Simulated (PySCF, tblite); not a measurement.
# C₄H₁₃FGeSi: geometry, infrared bands and NMR shifts

What infrared bands and NMR shifts should C₄H₁₃FGeSi (`C[CH2][Ge@@H]([CH2]F)[CH2][SiH3]`) show?

Computed with tblite 0.8.0 and PySCF 2.14.0, with density-fitted response routines of our own, on a single molecule in the gas phase. Atoms count from 0, in the outputs and in this text.

### Step 1. The molecule as given

20 atoms, charge 0, multiplicity 1; geometry from: force field or distance geometry start.

Bonds of the start (Å): C0–C1 1.53, C1–Ge2 1.95, Ge2–C3 1.95, C3–F4 1.37, Ge2–C5 1.93, C5–Si6 1.87, C0–H7 1.11, C0–H8 1.11, C0–H9 1.12, C1–H10 1.12, C1–H11 1.10, Ge2–H12 1.55, C3–H13 1.12, C3–H14 1.11, C5–H15 1.10, C5–H16 1.11, Si6–H17 1.47, Si6–H18 1.47, Si6–H19 1.47.

### Step 2. Relaxing the molecule with GFN2-xTB

Job settings and geometry (Å):

```
{"job": {"kind": "relax", "xc": "GFN2-xTB", "basis": "xTB"}, "charge": 0, "multiplicity": 1}
C     -1.670000    -1.852700     0.142900
C     -1.580500    -0.350000     0.395400
Ge    -0.313500     0.473300    -0.834400
C     -0.189100     2.383300    -0.448300
F      0.732800     2.958100    -1.278700
C      1.429400    -0.358700    -0.730400
Si     2.099000    -0.248400     1.011600
H     -2.007200    -2.030200    -0.894600
H     -0.689300    -2.340300     0.307900
H     -2.420700    -2.299900     0.845600
H     -1.232500    -0.180000     1.443300
H     -2.576600     0.112700     0.277500
H     -0.865700     0.307500    -2.270700
H      0.139500     2.511700     0.609500
H     -1.182200     2.861700    -0.583200
H      1.352300    -1.422300    -1.013300
H      2.131200     0.166200    -1.413600
H      3.427900    -0.879500     1.064600
H      2.206900     1.160600     1.426100
H      1.203300    -0.962600     1.939700
```

The run is started by

```sh
OMP_NUM_THREADS=1 python probes_run.py task.json out
```

This one command runs all jobs of the session in turn.

Log:

```text
step      E/eV     max force
  0    -640.74734    1.109
  1    -640.84286    0.605
  2    -640.87697    0.330
  3    -640.89055    0.295
  4    -640.90403    0.255
  5    -640.91077    0.165
  6    -640.91703    0.218
  7    -640.92133    0.181
  8    -640.92493    0.138
  9    -640.92743    0.107
 10    -640.92919    0.080
 11    -640.93047    0.094
 12    -640.93171    0.086
 13    -640.93293    0.079
 14    -640.93405    0.070
 15    -640.93515    0.090
 16    -640.93642    0.101
 17    -640.93800    0.110
 18    -640.93966    0.113
 19    -640.94090    0.072
 20    -640.94162    0.060
 21    -640.94209    0.046
 22    -640.94254    0.060
 23    -640.94305    0.057
 24    -640.94357    0.064
 25    -640.94402    0.057
 26    -640.94444    0.075
 27    -640.94484    0.086
 28    -640.94522    0.067
 29    -640.94554    0.041
 30    -640.94582    0.050
 31    -640.94613    0.076
 32    -640.94648    0.083
 33    -640.94679    0.059
 34    -640.94701    0.032
 35    -640.94717    0.039
 36    -640.94734    0.055
 37    -640.94757    0.056
 38    -640.94780    0.037
 39    -640.94799    0.024
 40    -640.94812    0.030
 41    -640.94823    0.036
 42    -640.94834    0.028
 43    -640.94844    0.024
 44    -640.94853    0.018
 45    -640.94859    0.027
 46    -640.94865    0.025
 47    -640.94870    0.014
 48    -640.94874    0.011
 49    -640.94876    0.014
 50    -640.94878    0.016
 51    -640.94881    0.010
 52    -640.94883    0.011
 53    -640.94885    0.012
 54    -640.94888    0.017
 55    -640.94891    0.017
 56    -640.94893    0.010
```

Along the way: (not every step is listed)

| step | energy from step 0 (eV) | largest force (eV/Å) |
| --- | --- | --- |
| 0 | 0.0000 | 1.1085 |
| 1 | -0.0955 | 0.6050 |
| 2 | -0.1296 | 0.3295 |
| 3 | -0.1432 | 0.2954 |
| 4 | -0.1567 | 0.2552 |
| 5 | -0.1634 | 0.1651 |
| 6 | -0.1697 | 0.2178 |
| 7 | -0.1740 | 0.1812 |
| 8 | -0.1776 | 0.1380 |
| 12 | -0.1844 | 0.0858 |
| 16 | -0.1891 | 0.1014 |
| 20 | -0.1943 | 0.0599 |
| 24 | -0.1962 | 0.0643 |
| 28 | -0.1979 | 0.0669 |
| 32 | -0.1991 | 0.0826 |
| 36 | -0.2000 | 0.0549 |
| 40 | -0.2008 | 0.0298 |
| 44 | -0.2012 | 0.0182 |
| 48 | -0.2014 | 0.0114 |
| 51 | -0.2015 | 0.0103 |
| 52 | -0.2015 | 0.0110 |
| 53 | -0.2015 | 0.0119 |
| 54 | -0.2015 | 0.0174 |
| 55 | -0.2016 | 0.0170 |
| 56 | -0.2016 | 0.0097 |

Distances of close pairs at the start and the end, largest changes first:

| bond | before (Å) | after (Å) | change (Å) |
| --- | --- | --- | --- |
| Ge2–C3 | 1.953 | 2.002 | +0.050 |
| Ge2–C5 | 1.934 | 1.981 | +0.047 |
| C1–Ge2 | 1.948 | 1.992 | +0.044 |
| C0–H9 | 1.121 | 1.089 | -0.032 |
| C5–Si6 | 1.870 | 1.898 | +0.029 |
| C1–H10 | 1.117 | 1.091 | -0.026 |
| Ge2–H12 | 1.548 | 1.524 | -0.023 |
| C3–H13 | 1.115 | 1.092 | -0.023 |

The end geometry stands in the next job.

### Step 3. Vibrational analysis with GFN2-xTB

Job settings and geometry (Å):

```
{"job": {"kind": "ir", "xc": "GFN2-xTB", "basis": "xTB"}, "charge": 0, "multiplicity": 1}
C     -1.754363    -1.897080     0.183239
C     -1.662116    -0.390323     0.378763
Ge    -0.337754     0.461075    -0.841112
C     -0.225060     2.421578    -0.450236
F      0.741913     2.964162    -1.275328
C      1.477951    -0.321004    -0.710012
Si     2.212044    -0.276944     1.040123
H     -2.050554    -2.130753    -0.837679
H     -0.791183    -2.367335     0.371344
H     -2.486451    -2.332587     0.861604
H     -1.382233    -0.169191     1.410271
H     -2.643025     0.058729     0.214825
H     -0.821532     0.336410    -2.281114
H      0.087949     2.629233     0.575519
H     -1.150099     2.964610    -0.654105
H      1.441933    -1.348252    -1.071519
H      2.126613     0.230263    -1.389740
H      3.529702    -0.916993     1.008634
H      2.341340     1.107245     1.500073
H      1.339776    -1.012163     1.963415
```

Log:

```text
mode    cm-1     km/mol
  1      24.8      1.98
  2      45.6      1.19
  3      55.3      1.37
  4      81.4      2.06
  5     109.3      0.74
  6     113.6      0.78
  7     142.5      0.10
  8     181.9      1.44
  9     234.4      2.85
 10     250.9      8.26
 11     259.1      3.43
 12     471.1      8.48
 13     490.7     22.34
 14     547.7     11.00
 15     551.5     46.97
 16     583.3      8.17
 17     586.0      8.23
 18     652.9    185.83
 19     694.8    178.23
 20     736.2    158.08
 21     748.3    127.57
 22     770.0     75.65
 23     780.9    185.22
 24     789.8    177.50
 25     802.3    355.85
 26     964.6     10.62
 27     992.8      1.77
 28    1005.9     48.78
 29    1010.0     13.04
 30    1069.9     10.27
 31    1097.0     60.08
 32    1187.2     20.45
 33    1233.5      6.32
 34    1242.5      5.92
 35    1256.5      2.00
 36    1413.7      1.02
 37    1425.8      1.55
 38    1430.3      1.27
 39    1463.2      0.74
 40    1502.6      2.29
 41    1505.3      1.99
 42    1851.2    494.00
 43    2223.1    305.25
 44    2249.3    348.70
 45    2251.7    254.59
 46    2944.0     30.81
 47    2951.2     17.33
 48    2953.2     67.59
 49    2966.9     15.77
 50    2969.0     49.64
 51    2978.1     21.13
 52    3011.2     56.15
 53    3017.9     48.60
 54    3024.9     23.75
```

Which atoms move in the most intense modes:

| cm⁻¹ | km/mol | atoms |
| --- | --- | --- |
| 653 | 185.8 | H12 29 %, C5 25 % |
| 695 | 178.2 | C5 27 %, H16 22 %, H15 22 % |
| 781 | 185.2 | H17 52 %, H18 35 % |
| 802 | 355.9 | H17 24 %, Si6 20 %, H19 19 %, H18 14 % |
| 1851 | 494.0 | H12 99 % |
| 2223 | 305.2 | H19 96 % |
| 2249 | 348.7 | H17 96 % |
| 2252 | 254.6 | H18 96 % |

### Step 4. NMR shieldings: PBE0/pcSseg-1

The job, as its differences from that of step 3:

```diff
@@ -1,2 +1,2 @@
-{"job": {"kind": "ir", "xc": "GFN2-xTB", "basis": "xTB"}, "charge": 0, "multiplicity": 1}
+{"job": {"kind": "nmr", "xc": "PBE0", "basis": "pcSseg-1"}, "charge": 0, "multiplicity": 1}
 C     -1.754363    -1.897080     0.183239
```

Method: GIAO PBE0/pcSseg-1 NMR shielding, non-relativistic, gas phase.

Log:

```text
coarse grid: 71984 points
cycle   1  E = -2625.5330790939  dE = -4.487e-01  |g| = 1.012e+00  |ddm| = 3.882e+00
cycle   2  E = -2625.4661613463  dE =  6.692e-02  |g| = 1.149e+00  |ddm| = 1.199e+00
cycle   3  E = -2625.6381836753  dE = -1.720e-01  |g| = 1.264e-01  |ddm| = 7.711e-01
cycle   4  E = -2625.6406450463  dE = -2.461e-03  |g| = 5.407e-02  |ddm| = 1.037e-01
cycle   5  E = -2625.6410787541  dE = -4.337e-04  |g| = 6.731e-03  |ddm| = 3.273e-02
cycle   6  E = -2625.6410874631  dE = -8.709e-06  |g| = 1.764e-03  |ddm| = 7.984e-03
final grid: 151240 points
cycle   7  E = -2625.6410992069  dE =  1.982e-07  |g| = 2.076e-03  |ddm| = 4.211e-03
cycle   8  E = -2625.6410985503  dE =  6.565e-07  |g| = 2.700e-03  |ddm| = 4.354e-03
cycle   9  E = -2625.6411002743  dE = -1.724e-06  |g| = 1.663e-04  |ddm| = 2.369e-03
cycle  10  E = -2625.6411002803  dE = -6.032e-09  |g| = 1.793e-05  |ddm| = 1.824e-04
cycle  11  E = -2625.6411002803  dE = -5.275e-11  |g| = 3.232e-06  |ddm| = 1.503e-05
converged SCF energy = -2625.6411002803

GIAO shielding tensors (ppm)
atom      isotropic    diamagn.    paramagn.     s11        s22        s33       span
  0 C      175.777     247.013     -71.236    168.583    170.704    188.044     19.461
  1 C      178.953     252.088     -73.135    171.963    177.350    187.546     15.583
  2 Ge    1391.329    2757.123   -1365.794   1315.585   1418.418   1439.983    124.398
  3 C      106.314     247.272    -140.958     52.091     84.317    182.535    130.444
  4 F      467.311     473.060      -5.750    411.571    485.530    504.830     93.259
  5 C      201.279     255.740     -54.460    197.731    201.596    204.511      6.780
  6 Si     427.202     879.946    -452.744    405.923    408.086    467.596     61.673
  7 H       30.694      29.968       0.726     25.841     28.928     37.314     11.473
  8 H       30.668      31.529      -0.861     24.868     31.316     35.820     10.951
  9 H       30.231      28.057       2.174     24.894     26.975     38.822     13.928
 10 H       30.799      33.425      -2.626     26.171     29.493     36.732     10.561
 11 H       30.910      31.668      -0.758     24.897     29.486     38.346     13.450
 12 H       27.126      30.591      -3.465     21.295     21.513     38.571     17.276
 13 H       26.591      31.024      -4.433     22.029     27.756     29.988      7.959
 14 H       26.630      29.598      -2.968     21.352     27.936     30.601      9.249
 15 H       31.691      32.311      -0.620     25.966     29.043     40.065     14.099
 16 H       31.395      31.071       0.325     25.484     28.677     40.024     14.540
 17 H       27.522      28.541      -1.018     23.674     24.771     34.123     10.450
 18 H       27.634      29.895      -2.261     23.481     26.642     32.779      9.299
 19 H       27.764      30.259      -2.495     23.328     27.609     32.356      9.028
```

Wall time 43 s (1 thread of Arm Neoverse V2, shared host); peak memory 0.93 GiB.

Shifts follow as δ = σ(reference) − σ, with reference shieldings (ppm) from runs at the same level and on the same kind of geometry: 1H TMS 31.72, 13C TMS 186.9, 29Si TMS 349.2, 19F CFCl3 170.9, 73Ge GeMe4 1331. The references are single molecules in the gas phase, so shifts against H2O, NH3, PH3, H3PO4 or CFCl3 are not on the usual liquid scales and can be off by tens of ppm. Atoms listed in one row are averaged.

| atoms | environment | σ (ppm) | δ (ppm) |
| --- | --- | --- | --- |
| C3 | sp3 CH2 bonded to F and Ge | 106.3 | 80.6 |
| C0 | methyl carbon | 175.8 | 11.1 |
| C1 | sp3 CH2 bonded to Ge | 179.0 | 8.0 |
| C5 | sp3 CH2 bonded to Ge and Si | 201.3 | -14.4 |
| H13 | hydrogen on an sp3 CH2 bonded to F and Ge | 26.59 | 5.13 |
| H14 | hydrogen on an sp3 CH2 bonded to F and Ge | 26.63 | 5.09 |
| H12 | hydrogen on a germanium bonded to 3 C | 27.13 | 4.59 |
| H17, H18, H19 | hydrogen on a silicon bonded to C | 27.64 | 4.08 |
| H7, H8, H9 | hydrogen on a methyl carbon | 30.53 | 1.19 |
| H10 | hydrogen on an sp3 CH2 bonded to Ge | 30.80 | 0.92 |
| H11 | hydrogen on an sp3 CH2 bonded to Ge | 30.91 | 0.81 |
| H16 | hydrogen on an sp3 CH2 bonded to Ge and Si | 31.40 | 0.32 |
| H15 | hydrogen on an sp3 CH2 bonded to Ge and Si | 31.69 | 0.03 |
| Ge2 | germanium bonded to 3 C, H | 1391 | -60 |
| F4 | fluorine on an sp3 carbon | 467.3 | -296.4 |
| Si6 | silicon bonded to C, 3 H | 427.2 | -78.0 |

Charges from the same density, by scheme (e):

| atoms | Mulliken | IAO | Hirshfeld | ESP fit |
| --- | --- | --- | --- | --- |
| C0 | -0.27 | -0.41 | -0.12 | -0.22 |
| C1 | -0.52 | -0.50 | -0.15 | 0.02 |
| Ge2 | 0.51 | 0.76 | 0.37 | 0.32 |
| C3 | -0.07 | -0.20 | -0.06 | -0.14 |
| F4 | -0.35 | -0.33 | -0.13 | -0.20 |
| C5 | -0.78 | -0.78 | -0.24 | -0.35 |
| Si6 | 0.50 | 0.60 | 0.31 | 0.37 |

Mayer bond orders: C0–C1 1.04, C1–Ge2 0.95, Ge2–C3 0.94, C3–F4 0.84, Ge2–C5 0.97, C5–Si6 0.91.

The fields below are evaluated on a grid from the run's orbitals.

Frontier orbitals at PBE0/pcSseg-1, with the share of their density that lies nearest to each atom:

| orbital | energy (eV) | lies on |
| --- | --- | --- |
| HOMO | -7.88 | C3 23 %; F4 20 %; Ge2 16 % |
| LUMO | 0.63 | H17, H18, H19 about 12 % each; H15 10 %; Si6 9 % |

ELF in a plane through or near 7 of the atoms.

Values, 10 rows by 14 columns:
```
0.00 0.00 0.00 0.00 0.00 0.00 0.00 0.00 0.00 0.00 0.00 0.00 0.00 0.00
0.00 0.00 0.00 0.00 0.00 0.04 0.19 0.00 0.00 0.00 0.00 0.00 0.00 0.00
0.00 0.00 0.00 0.01 0.03 0.78 1.00 0.59 0.00 0.00 0.00 0.00 0.00 0.00
0.00 0.00 0.00 0.24 0.30 0.19 0.57 0.15 0.12 0.97 0.92 0.00 0.00 0.00
0.00 0.00 0.00 0.00 0.01 0.25 0.44 0.40 0.72 0.64 0.26 0.01 0.00 0.00
0.00 0.00 0.00 0.27 0.31 0.17 0.16 0.17 0.41 0.84 0.71 0.98 0.31 0.00
0.00 0.00 0.01 0.23 0.33 0.61 0.39 0.07 0.10 0.96 0.48 0.82 0.06 0.00
0.00 0.00 0.01 0.56 0.99 0.51 0.57 0.50 0.00 0.28 0.06 0.00 0.00 0.00
0.00 0.00 0.00 0.53 0.99 0.71 0.03 0.00 0.00 0.00 0.00 0.00 0.00 0.00
0.00 0.00 0.00 0.00 0.00 0.00 0.00 0.00 0.00 0.00 0.00 0.00 0.00 0.00
```
The map spans 12.0 Å across and 11.4 Å up, centred on the molecule. Atoms in the plane (x, y in Å): C1 (1.6, 0.5), C3 (-1.3, 2.1), Si6 (-1.6, -1.8), H9 (3.4, -0.6), H11 (2.1, 1.5), H14 (-0.8, 3.1), H17 (-2.3, -3.0).

log10 of the density (e/Å³) in the same plane.

Values, 10 rows by 14 columns:
```
-4.0 -4.0 -4.0 -4.0 -4.0 -4.0 -4.0 -4.0 -4.0 -4.0 -4.0 -4.0 -4.0 -4.0
-4.0 -4.0 -4.0 -4.0 -3.2 -2.5 -2.3 -3.0 -4.0 -4.0 -4.0 -4.0 -4.0 -4.0
-4.0 -4.0 -4.0 -2.4 -1.5 -0.7 -0.2 -1.5 -2.9 -3.1 -3.5 -4.0 -4.0 -4.0
-4.0 -4.0 -3.5 -1.4 -0.3  0.6  0.0 -1.1 -1.3 -0.7 -1.3 -3.0 -4.0 -4.0
-4.0 -4.0 -3.9 -2.7 -1.7 -0.9 -0.6 -0.4  0.1  0.2 -0.9 -2.1 -3.1 -4.0
-4.0 -4.0 -3.0 -2.0 -1.2 -1.0 -1.0 -1.0 -0.5  0.0  0.1 -0.5 -2.0 -3.6
-4.0 -4.0 -2.8 -1.6 -0.5  1.0 -0.5 -1.4 -1.5 -0.4 -0.6 -1.2 -2.4 -3.9
-4.0 -4.0 -2.8 -1.5 -0.1 -0.3 -0.8 -1.5 -2.3 -2.0 -2.3 -3.0 -3.9 -4.0
-4.0 -4.0 -3.2 -2.1 -1.3 -1.6 -2.3 -2.8 -3.5 -4.0 -4.0 -4.0 -4.0 -4.0
-4.0 -4.0 -4.0 -3.6 -3.1 -3.2 -3.7 -4.0 -4.0 -4.0 -4.0 -4.0 -4.0 -4.0
```
The map spans 12.0 Å across and 11.4 Å up, centred on the molecule. Atoms in the plane (x, y in Å): C1 (1.6, 0.5), C3 (-1.3, 2.1), Si6 (-1.6, -1.8), H9 (3.4, -0.6), H11 (2.1, 1.5), H14 (-0.8, 3.1), H17 (-2.3, -3.0).

On the surface of density 0.002 e/bohr³ the electrostatic potential runs from -1.12 V near F4 to 0.95 V near H13.

### Step 5. What came out

| quantity | value |
| --- | --- |
| strongest single infrared mode (GFN2-xTB) | 1851 cm⁻¹, 494 km/mol |
| zero-point energy (GFN2-xTB) | 94.2 kcal/mol |
| 13C shifts against TMS (PBE0/pcSseg-1) | 80.6, 11.1, 8.0, -14.4 ppm |
| 1H shifts against TMS (PBE0/pcSseg-1, means over atoms taken as alike) | 5.13, 5.09, 4.59, 4.08, 1.19, 0.92, 0.81, 0.32, 0.03 ppm |
| 73Ge shifts against GeMe4 (PBE0/pcSseg-1) | -60 ppm |
| 19F shifts against CFCl3 (PBE0/pcSseg-1) | -296.4 ppm |
| 29Si shifts against TMS (PBE0/pcSseg-1) | -78.0 ppm |
| surface potential, least and greatest | -1.12 V and 0.95 V |

What this shows: Over 56 steps the energy fell by 0.202 eV; of the close pairs, Ge2–C3 changed most, 1.953 to 2.002 Å. All 54 modes are real, so the xTB geometry is a minimum. The strongest single mode, at 1851 cm⁻¹, moves mainly H12. GFN2-xTB is a fitted tight-binding method: band positions and strengths are rough. Its intensities can rank the bands wrongly. Spin-orbit coupling is left out, which matters for shieldings and couplings at and beside the heavy atoms.
